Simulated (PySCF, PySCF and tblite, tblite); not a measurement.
# C₅H₁₄Si₂: conformers and averaged spectra, part 4 of 4

PySCF and tblite. Atoms count from 0. The steps go on from the part before.

## Step 15: Shieldings, conformer 6: wB97X-D/6-31G*

The job: settings as JSON, then the geometry in Å.

```
{"job": {"xc": "wB97X-D", "basis": "6-31G*", "kind": "nmr", "pop": false}, "charge": 0, "multiplicity": 1}
C      2.628655    -0.931368     0.668285
C      1.574643    -1.312697    -0.036503
Si     0.529272    -0.196747    -1.149798
C      1.503425     1.395974    -1.527038
Si    -1.511974     0.286386    -0.129863
C     -1.253611     1.240786     1.502460
C     -2.456447    -1.317270     0.280614
H      3.179109    -1.603579     1.310375
H      2.998987     0.080373     0.629440
H      1.254109    -2.345183     0.049977
H      0.391356    -0.933633    -2.425121
H      0.971355     2.012456    -2.245412
H      1.649217     1.993957    -0.631939
H      2.483365     1.178935    -1.941869
H     -2.409307     1.108353    -0.970386
H     -2.192064     1.418148     2.020315
H     -0.604898     0.690529     2.179052
H     -0.792551     2.207686     1.323391
H     -1.883079    -1.951099     0.951422
H     -3.409510    -1.112779     0.760003
H     -2.658973    -1.892286    -0.617875
```

Output:

```text
coarse grid: 17360 points
cycle   1  E = -777.8571045818  dE =  3.712e-01  |g| = 4.144e-01  |ddm| = 3.741e+00
cycle   2  E = -777.8824456132  dE = -2.534e-02  |g| = 2.923e-01  |ddm| = 5.885e-01
cycle   3  E = -777.9050923338  dE = -2.265e-02  |g| = 2.637e-02  |ddm| = 2.553e-01
cycle   4  E = -777.9053704221  dE = -2.781e-04  |g| = 7.601e-03  |ddm| = 4.998e-02
cycle   5  E = -777.9053858087  dE = -1.539e-05  |g| = 2.960e-03  |ddm| = 9.659e-03
cycle   6  E = -777.9053884840  dE = -2.675e-06  |g| = 6.832e-04  |ddm| = 3.687e-03
final grid: 155104 points
cycle   7  E = -777.8351456552  dE = -1.179e-04  |g| = 8.335e-03  |ddm| = 3.140e-02
cycle   8  E = -777.8351536758  dE = -8.021e-06  |g| = 6.719e-03  |ddm| = 1.166e-02
cycle   9  E = -777.8351650571  dE = -1.138e-05  |g| = 3.830e-04  |ddm| = 5.123e-03
cycle  10  E = -777.8351650896  dE = -3.246e-08  |g| = 3.461e-04  |ddm| = 7.604e-04
cycle  11  E = -777.8351651207  dE = -3.108e-08  |g| = 3.315e-05  |ddm| = 3.184e-04
cycle  12  E = -777.8351651212  dE = -4.973e-10  |g| = 1.073e-05  |ddm| = 7.268e-05
converged SCF energy = -777.8351651212

GIAO shielding tensors (ppm)
atom      isotropic    diamagn.    paramagn.     s11        s22        s33       span
  0 C       68.452     257.220    -188.769    -45.904     72.791    178.467    224.371
  1 C       69.938     257.356    -187.418    -34.994     56.942    187.866    222.860
  2 Si     447.806     883.662    -435.856    410.368    456.316    476.734     66.367
  3 C      203.785     251.763     -47.978    197.900    205.374    208.079     10.179
  4 Si     448.853     882.139    -433.286    422.192    457.624    466.742     44.549
  5 C      201.920     252.396     -50.476    198.670    200.890    206.200      7.530
  6 C      200.860     250.947     -50.086    196.739    200.847    204.996      8.257
  7 H       26.249      29.656      -3.407     23.165     25.668     29.914      6.748
  8 H       26.562      33.767      -7.205     23.035     25.337     31.315      8.280
  9 H       26.086      31.188      -5.103     24.440     25.204     28.614      4.174
 10 H       27.872      31.027      -3.155     24.836     26.010     32.770      7.934
 11 H       32.442      30.715       1.727     27.789     29.926     39.610     11.820
 12 H       32.269      33.044      -0.775     28.055     30.626     38.126     10.072
 13 H       32.220      30.299       1.921     27.612     29.076     39.972     12.360
 14 H       28.078      31.115      -3.037     25.214     26.059     32.960      7.747
 15 H       32.354      30.663       1.691     27.430     29.641     39.990     12.560
 16 H       32.432      33.159      -0.727     28.090     30.903     38.303     10.213
 17 H       32.520      32.249       0.271     27.465     30.598     39.497     12.032
 18 H       32.484      32.038       0.446     27.962     31.039     38.450     10.488
 19 H       32.313      29.876       2.437     27.449     29.637     39.854     12.405
 20 H       32.431      30.520       1.911     27.678     29.904     39.711     12.033
```

Run time: 45 s. Hardware: 1 thread of AMD EPYC, shared host; peak memory 0.77 GiB.

Key values: HOMO -8.88 eV, LUMO 1.84 eV; dipole 0.83 D.

## Step 16: Single-point energy, conformer 6: B3LYP/def2-SVP

Changed since step 15:

```diff
@@ -1,2 +1,2 @@
-{"job": {"xc": "wB97X-D", "basis": "6-31G*", "kind": "nmr", "pop": false}, "charge": 0, "multiplicity": 1}
+{"job": {"xc": "B3LYP", "basis": "def2-SVP", "kind": "sp"}, "charge": 0, "multiplicity": 1}
 C      2.628655    -0.931368     0.668285
```

Output:

```text
coarse grid: 17360 points
cycle   1  E = -777.4459139358  dE =  1.660e-01  |g| = 6.203e-01  |ddm| = 4.336e+00
cycle   2  E = -777.3897998951  dE =  5.611e-02  |g| = 7.575e-01  |ddm| = 1.358e+00
cycle   3  E = -777.5514858964  dE = -1.617e-01  |g| = 3.662e-02  |ddm| = 7.789e-01
cycle   4  E = -777.5518598969  dE = -3.740e-04  |g| = 2.125e-02  |ddm| = 7.738e-02
cycle   5  E = -777.5519704938  dE = -1.106e-04  |g| = 9.543e-03  |ddm| = 2.728e-02
cycle   6  E = -777.5519963990  dE = -2.591e-05  |g| = 1.568e-03  |ddm| = 1.096e-02
cycle   7  E = -777.5519970364  dE = -6.374e-07  |g| = 5.351e-04  |ddm| = 2.032e-03
final grid: 155104 points
cycle   8  E = -777.6649724671  dE = -3.406e-05  |g| = 6.283e-03  |ddm| = 2.474e-02
cycle   9  E = -777.6649673729  dE =  5.094e-06  |g| = 7.640e-03  |ddm| = 1.357e-02
cycle  10  E = -777.6649832364  dE = -1.586e-05  |g| = 4.079e-04  |ddm| = 7.571e-03
cycle  11  E = -777.6649832879  dE = -5.148e-08  |g| = 1.372e-04  |ddm| = 6.402e-04
cycle  12  E = -777.6649832910  dE = -3.176e-09  |g| = 8.181e-05  |ddm| = 1.832e-04
cycle  13  E = -777.6649832930  dE = -1.952e-09  |g| = 1.184e-05  |ddm| = 9.622e-05
cycle  14  E = -777.6649832930  dE = -3.683e-11  |g| = 3.493e-06  |ddm| = 1.746e-05
converged SCF energy = -777.6649832930
```

Run time: 21 s. Hardware: 1 thread of AMD EPYC, shared host; peak memory 0.64 GiB.

In short: HOMO -7.04 eV, LUMO -0.38 eV; dipole 0.74 D.

## Step 17: The ensemble: properties at wB97X-D/6-31G*

The job: settings as JSON, then the geometry in Å.

```
{"job": {"study": "conf", "smiles": "C=C[Si@H](C)[SiH](C)C", "search": {"seed": 4437, "n_embed": 90, "ff_keep": 18, "window": 3.0, "nmax": 10, "temps": [200, 250, 298.15, 350, 400], "t_ref": 298.15, "order": 0.002}, "level": {"nmr": {"xc": "wB97X-D", "basis": "6-31G*"}, "sp": {"xc": "B3LYP", "basis": "def2-SVP"}}, "kind": "conf"}, "charge": 0, "multiplicity": 1}
C      2.775112     1.188116     0.943013
C      1.868958     0.379432     1.469634
Si     0.771612    -0.822837     0.512029
C      1.457691    -1.021299    -1.256583
Si    -1.429000    -0.051730     0.496459
C     -2.564139    -1.230886    -0.481698
C     -1.548583     1.673094    -0.311337
H      3.359806     1.878164     1.533855
H      2.979834     1.194445    -0.115297
H      1.710477     0.423565     2.541257
H      0.930609    -2.132357     1.181710
H      1.382577    -0.093885    -1.817733
H      2.502168    -1.319314    -1.251531
H      0.904210    -1.778479    -1.804481
H     -2.005518     0.070508     1.852183
H     -2.572039    -2.222021    -0.038332
H     -3.590176    -0.875052    -0.505687
H     -2.232281    -1.336756    -1.510892
H     -1.229171     1.646646    -1.349779
H     -2.564346     2.058141    -0.293102
H     -0.916722     2.389446     0.205840
```

Output:

```text
conformer  sym    E(xTB)   E(DFT)   G(298.15 K)  weight  dipole/D
    1     C1      0.015    0.898    0.825   0.0736    0.132
    2     C1      0.108    0.623    0.479   0.1319    0.707
    3     C1      0.341    0.787    0.465   0.1350    0.751
    4     C1      0.000    0.646    0.693   0.0919    0.166
    5     C1      0.148    0.050    0.000   0.2959    0.858
    6     C1      0.050    0.000    0.050   0.2718    0.744

mean shielding (ppm) by class
class atoms           200 K      250 K   298.15 K      350 K      400 K
  0 C  0             68.442     68.387      68.35     68.322     68.302
  1 C  1             69.585     69.551     69.528     69.509     69.496
  2 Si 2            446.466    446.112    445.863    445.665    445.522
  3 C  3            203.577    203.434    203.336    203.257    203.201
  4 Si 4            448.572    448.455    448.372    448.306    448.258
  5 C  5            201.362    201.331    201.309    201.293     201.28
  6 C  6            201.319    201.316    201.313     201.31    201.307
  7 H  7             26.291     26.295     26.299     26.301     26.303
  8 H  8             26.543     26.535     26.529     26.524     26.521
  9 H  9             26.139     26.147     26.152     26.157      26.16
 10 H  10            27.847     27.843      27.84     27.838     27.836
 11 H  11,12,13      32.304     32.307     32.309      32.31     32.312
 12 H  14             28.08     28.081     28.081     28.082     28.082
 13 H  15,16,17      32.433     32.433     32.433     32.433     32.433
 14 H  18,19,20      32.427     32.427     32.427     32.427     32.427
```

The search (ETKDG and KDG, MMFF94s, GFN2-xTB) embedded 90 structures, kept 6 distinct ones after the force field and 6 after xTB; 6 were carried on (window 3.0 kcal/mol at the search's own energies). Energies: B3LYP/def2-SVP with D3(BJ).

The conformers at 298 K:

```tsv
no.	group	mirror pair	ΔE xTB	ΔE DFT	ΔG	weight (%)	μ (D)	C0–C1–Si2–Si4 (°)	C3–Si2–Si4–C5 (°)	A, B, C (GHz)
1	C1	no	0.01	0.90	0.82	7.4	0.13	95	-177	2.06, 1.15, 0.80
2	C1	no	0.11	0.62	0.48	13.2	0.71	87	-60	1.83, 1.19, 0.92
3	C1	no	0.34	0.79	0.47	13.5	0.75	99	60	2.21, 1.00, 0.88
4	C1	no	0.00	0.65	0.69	9.2	0.17	-109	-175	2.37, 1.04, 0.80
5	C1	no	0.15	0.05	0.00	29.6	0.86	-108	58	2.36, 1.02, 0.88
6	C1	no	0.05	0.00	0.05	27.2	0.74	-105	-59	2.09, 1.05, 0.96
```

Energies in kcal/mol. ΔG holds xTB vibrations and rotation, symmetry numbers and mirror pairs.

Weights (%) by temperature:

```tsv
no.	200 K	250 K	298 K	350 K	400 K
5	35.4	32.0	29.6	27.6	26.2
6	33.8	29.8	27.2	25.1	23.6
3	9.4	11.8	13.5	14.8	15.8
2	10.4	12.1	13.2	13.9	14.4
4	6.5	8.1	9.2	10.1	10.7
1	4.5	6.1	7.4	8.4	9.2
```

Other ways of weighting, at the same temperature:

```tsv
scheme	5	6	3	2	4	1	mean μ (D)
DFT free energy	30	27	14	13	9	7	0.68
DFT energy, symmetry counted	30	32	9	11	11	7	0.67
DFT energy alone	30	32	9	11	11	7	0.67
xTB energy, symmetry counted	15	18	11	16	20	19	0.52
xTB free energy	15	15	17	18	16	19	0.55
lowest conformer only	100	0	0	0	0	0	0.86
equal weights	17	17	17	17	17	17	0.56
conformers found from three starts alone	0	0	65	0	0	35	0.53
```

Shifts against references run at the same level (²⁹Si TMS 417.8, ¹³C TMS 196.9, ¹H TMS 32.52 ppm of shielding), by class of atoms, at 298 K:

```tsv
atoms	environment	no. 5	no. 6	no. 3	average
C0	terminal =CH2 carbon	127.9	128.4	129.0	128.5
C1	alkene CH	127.4	126.9	127.7	127.3
C5	methyl carbon bonded to Si	-4.2	-5.1	-4.0	-4.5
C6	methyl carbon bonded to Si	-4.9	-4.0	-4.7	-4.5
C3	methyl carbon bonded to Si	-7.7	-6.9	-5.2	-6.5
H9	hydrogen on an alkene CH	6.39	6.43	6.26	6.37
H7	hydrogen on a terminal =CH2 carbon	6.22	6.27	6.14	6.22
H8	hydrogen on a terminal =CH2 carbon	5.92	5.96	6.11	5.99
H10	hydrogen on a silicon bonded to 2 C, Si	4.67	4.65	4.70	4.68
H14	hydrogen on a silicon bonded to 2 C, Si	4.44	4.44	4.41	4.44
H11, H12, H13	hydrogen on a methyl carbon bonded to Si	0.24	0.21	0.19	0.21
H18, H19, H20	hydrogen on a methyl carbon bonded to Si	0.07	0.11	0.11	0.09
H15, H16, H17	hydrogen on a methyl carbon bonded to Si	0.09	0.08	0.07	0.08
Si2	silicon bonded to 2 C, Si, H	-30.1	-30.0	-22.8	-28.1
Si4	silicon bonded to 2 C, Si, H	-31.4	-31.1	-29.1	-30.6
```

Effective distances for nuclear Overhauser effects, ⟨r⁻⁶⟩^(−1/6) over all pairs of two classes (Å): H7···H8 1.83; H7···H9 2.42; H8···H9 3.04; H8···H11 3.10; H9···H10 3.13; H10···H11 3.14; H14···H15 3.14; H14···H18 3.14.

## Step 18: Outcome

The summary covers parts 1 to 4.

| quantity | value |
| --- | --- |
| conformers | 6; the first in weight is no. 5 (C1), 30 % at 298 K |
| root-mean-square dipole | 0.72 D |
| averaged ¹³C shifts (wB97X-D/6-31G*) | 128.5, 127.3, -4.5, -4.5, -6.5 ppm |
| averaged ¹H shifts (wB97X-D/6-31G*) | 6.37, 6.22, 5.99, 4.68, 4.44, 0.21, 0.09, 0.08 ppm |
| averaged ²⁹Si shifts (wB97X-D/6-31G*) | -28.1, -30.6 ppm |

At 298 K conformer 5 holds 30 % of the ensemble (35 % at 200 K, 26 % at 400 K). xTB puts no. 4 lowest, DFT no. 6. Among conformers over 5 %, C3 differs by 3.1 ppm, while the average moves by 0.4 ppm from 200 to 400 K.
